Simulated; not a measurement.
# BaTe: a single-point run

Aim: a sound single-point run of BaTe. The structure is shown as the input types it. The cell is built on a prototype (h-MgO type) and needn't be the phase found in nature.

Method: density functional or hybrid calculation with the settings of its input, plane waves (as first typed).

### 1 The structure to begin with

Symmetry: P6_3/mmc, No. 194, hexagonal system. The conventional cell has a = 5.974 Å, b = 5.974 Å, c = 7.002 Å, α = 90.00°, β = 90.00°, γ = 120.00°. Around Ba (site symmetry -6m2) lie 5 Te at 3.45 to 3.50 Å. Te (site symmetry -6m2) is surrounded by 5 Ba at 3.45 to 3.50 Å.

Structure file:

```
CELL_PARAMETERS angstrom
5.97384 0.00000 0.00000
-2.98692 5.17349 0.00000
0.00000 0.00000 7.00217
ATOMIC_POSITIONS crystal
Ba 0.33333 0.66667 0.25000
Ba 0.66667 0.33333 0.75000
Te 0.66667 0.33333 0.25000
Te 0.33333 0.66667 0.75000
```

### 2 The run

File input.yaml:

```yaml
crystal:
  lattice:
    - [5.9738371208, 0.0, 0.0]
    - [-2.9869185604, 5.1734947047, 0.0]
    - [0.0, 0.0, 7.0021673098]
  atoms:
    - { symbol: Ba, position: [0.3333333333, 0.6666666667, 0.25] }
    - { symbol: Ba, position: [0.6666666667, 0.3333333333, 0.75] }
    - { symbol: Te, position: [0.6666666667, 0.3333333333, 0.25] }
    - { symbol: Te, position: [0.3333333333, 0.6666666667, 0.75] }
kpoints:
  mp_grid: { grid: [6, 6, 4] }
hamiltonian:
  xc: pbesol
scf:
  occupations: { method: fixed }
  n_extra_bands: 5
  mixing: { beta: -0.3 }
  max_iter: 77
output:
  forces: true
  stress: true
  eigenvalues: true
```

Started as:

```
$ dft run input.yaml --threads 4 --pin off --max-ram 3686MiB --backend cpu --events-out ev --progress --plain --runs-dir out
```

What happens when this is run?

Nothing was computed: the input was turned down at the start. It says: «invalid value for `scf.mixing.beta`: must be finite and in (0, 1]; got -0.3»

Look at the input: scf.mixing.beta is -0.3. The number typed is not permitted for that setting.

Fix: delete scf.mixing.beta (the default then holds).

The run behind this (4 atoms in its input) lasted 0.07 s of wall time on 4 threads (processor not recorded). The program was a development build.
